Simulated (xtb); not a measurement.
**CH5FSSi (SMILES FC[SiH2]S): GFN2-xTB**

Aim: the solvation energy at fixed shape (CPCM-X, diethylether) of CH5FSSi at GFN2-xTB, from 2 runs. 

The calculation is run with xtb 6.7.1.

7 further runs of the same task are left out: 2 that didn't finish, 5 set aside as unsound or not needed.

## (1) Starting point

CH5FSSi has 9 atoms, charge 0, and is taken as a singlet. As SMILES, `FC[SiH2]S`. Geometry: optimised at GFN2-xTB. This is one conformer, not always the lowest.

Bond lengths: F1–C2 1.382 Å, C2–Si3 1.919 Å, Si3–S4 2.142 Å, C2–H5 1.093 Å, C2–H6 1.091 Å, Si3–H7 1.454 Å, Si3–H8 1.458 Å, S4–H9 1.326 Å. Some angles: F1–C2–Si3 109.6°, C2–Si3–S4 108.1°, F1–C2–H5 106.4°, F1–C2–H6 106.5°, Si3–C2–H5 113.2°, Si3–C2–H6 112.2°, C2–Si3–H7 109.1°, C2–Si3–H8 108.7°, S4–Si3–H7 106.2°, S4–Si3–H8 109.9°.

## (2) Energy and forces at GFN2-xTB

coord reads:

```
$coord
     -0.533144652088      2.999471570765     -1.742714880761  f
      1.331504806864      1.602483974230     -0.563028781023  c
      0.151365172856     -1.781733945782     -0.014858916518  si
     -3.031621481323     -1.613570997404      2.480930722167  s
      1.785615443242      2.599688670743      1.188426083064  h
      2.979616218373      1.663680865050     -1.800837187176  h
      2.090373465086     -3.204790314205      1.312225820940  h
     -0.612501810966     -2.854302809871     -2.434297950590  h
     -3.994344345239      0.501763860063      1.542031635504  h
$end
```

Launch:

```console
$ xtb coord --grad --chrg 0 -u 0 --json --gfn 2 > out.txt 2> xtb.err
```

The log of the run:

```text
* xtb version 6.7.1
[...]
          :  # basis functions                  33          :
[...]
          :  # electrons                        26          :
[...]
          :  Hamiltonian                  GFN2-xTB          :
[...]
          :  net charge                          0          :
          :  unpaired electrons                  0          :
[...]
   *** convergence criteria satisfied after 13 iterations ***
[...]
         ::                     SUMMARY                     ::
         :::::::::::::::::::::::::::::::::::::::::::::::::::::
         :: total energy             -14.411216151377 Eh    ::
         :: gradient norm              0.000811344514 Eh/a0 ::
         :: HOMO-LUMO gap              4.726975926557 eV    ::
         ::.................................................::
         :: SCC energy               -14.500105208079 Eh    ::
         :: -> isotropic ES            0.033962415731 Eh    ::
         :: -> anisotropic ES         -0.000125259281 Eh    ::
         :: -> anisotropic XC         -0.002035307361 Eh    ::
         :: -> dispersion             -0.005084370647 Eh    ::
         :: repulsion energy           0.088889056702 Eh    ::
         :: add. restraining           0.000000000000 Eh    ::
         :: total charge              -0.000000000000 e     ::
         :::::::::::::::::::::::::::::::::::::::::::::::::::::
[...]
        13        2.0000           -0.3915229             -10.6539 (HOMO)
        14                         -0.2178098              -5.9269 (LUMO)
[...]
     #   Z          covCN         q      C6AA      α(0)
     1   9 f        0.791    -0.272    12.007     4.093
     2   6 c        3.503     0.003    22.111     6.972
     3  14 si       3.596     0.489    98.409    19.056
     4  16 s        1.799    -0.362   156.926    21.085
     5   1 h        0.924     0.043     2.405     2.425
     6   1 h        0.924     0.030     2.580     2.512
     7   1 h        0.921    -0.067     4.528     3.328
     8   1 h        0.920    -0.047     4.031     3.140
     9   1 h        0.923     0.182     1.192     1.708
[...]
     #   Z sym  total        # sym  WBO       # sym  WBO       # sym  WBO
 ---------------------------------------------------------------------------
     1   9 f    0.989 --     2 c    0.943
     2   6 c    3.857 --     6 h    0.988     5 h    0.980     1 f    0.943
                             3 si   0.843
     3  14 si   3.704 --     4 s    1.048     7 h    0.887     8 h    0.884
                             2 c    0.843
     4  16 s    2.113 --     3 si   1.048     9 h    0.943
     5   1 h    0.998 --     2 c    0.980
     6   1 h    0.999 --     2 c    0.988
     7   1 h    0.996 --     3 si   0.887
     8   1 h    0.998 --     3 si   0.884
     9   1 h    0.967 --     4 s    0.943
 ---------------------------------------------------------------------------
[...]
molecular dipole:
                 x           y           z       tot (Debye)
 q only:        0.650      -0.495      -0.128
   full:        0.987      -0.187      -0.369       2.721
molecular quadrupole (traceless):
[...]
          | TOTAL ENERGY              -14.411216151377 Eh   |
          | GRADIENT NORM               0.000811344514 Eh/α |
          | HOMO-LUMO GAP               4.726975926557 eV   |
           -------------------------------------------------
[...]
```

Standard error:

```text
normal termination of xtb
```

It took 0.047 s on 1 thread of Intel Xeon Platinum 8259CL at 2.50GHz (Skylake/Cascade Lake), shared host.

## (3) The energy at GFN2-xTB (CPCM-X diethylether)

start.xyz reads:

```xyz
9

F     -0.28212800     1.58725200    -0.92220500
C      0.70460200     0.84799800    -0.29794200
Si     0.08009900    -0.94285300    -0.00786300
S     -1.60426500    -0.85386500     1.31285200
H      0.94490700     1.37569600     0.62888800
H      1.57674500     0.88038200    -0.95296200
H      1.10617800    -1.69590200     0.69440000
H     -0.32412200    -1.51043200    -1.28817500
H     -2.11371600     0.26552200     0.81600800
```

Launch:

```console
$ xtb start.xyz --norestart --scc --cpcmx diethylether | tee run.log
```

The log of the run:

```text
* xtb version 6.7.1
[...]
      * Solvation model:               COSMO
        Solvent                        infinity
[...]
        Solvent mass                       1.8000E+01 g/mol
[...]
          :  # basis functions                  33          :
[...]
          :  # electrons                        26          :
[...]
          :  Hamiltonian                  GFN2-xTB          :
[...]
          :  net charge                          0          :
          :  unpaired electrons                  0          :
[...]
   *** convergence criteria satisfied after 14 iterations ***
[...]
        13        2.0000           -0.3848512             -10.4723 (HOMO)
        14                         -0.2078297              -5.6553 (LUMO)
[...]
         ::                     SUMMARY                     ::
         :::::::::::::::::::::::::::::::::::::::::::::::::::::
         :: total energy             -14.421800458382 Eh    ::
         :: total w/o Gsasa/hb       -14.417867884012 Eh    ::
         :: gradient norm              0.013097262129 Eh/a0 ::
         :: HOMO-LUMO gap              4.817001780038 eV    ::
         ::.................................................::
         :: SCC energy               -14.510689515087 Eh    ::
         :: -> isotropic ES            0.042580493718 Eh    ::
         :: -> anisotropic ES         -0.000867015734 Eh    ::
         :: -> anisotropic XC         -0.002377862943 Eh    ::
         :: -> dispersion             -0.004952303684 Eh    ::
         :: -> Gsolv                  -0.012222697104 Eh    ::
         ::    -> Gelec               -0.008290122735 Eh    ::
         ::    -> Gsasa               -0.003932574369 Eh    ::
         ::    -> Ghb                  0.000000000000 Eh    ::
         ::    -> Gshift               0.000000000000 Eh    ::
[...]
```

Standard error:

```text
normal termination of xtb
```

Run time: 0.3 s. Hardware: 1 thread of Intel Xeon Platinum 8259CL at 2.50GHz (Skylake/Cascade Lake), shared host.

## (4) Outcome

At GFN2-xTB:

```
                                        quantity          value
                         gas phase: total energy   -14.41122 Eh
                        gas phase: dipole moment         2.72 D
                          gas phase: HOMO energy      -10.65 eV
                          gas phase: LUMO energy       -5.93 eV
                        gas phase: HOMO–LUMO gap        4.73 eV
                    gas phase: dispersion energy  -13.35 kJ/mol
             gas phase: largest force on an atom     0.024 eV/Å
       gas phase: mean polarisability (D4 model)     64.3 bohr³
              CPCM-X, diethylether: total energy   -14.41880 Eh
energy change from gas to solvent at fixed shape      -0.206 eV
```

The solvent model (CPCM-X, diethylether) lowers the energy by 0.21 eV (−19.9 kJ/mol) at the same shape.
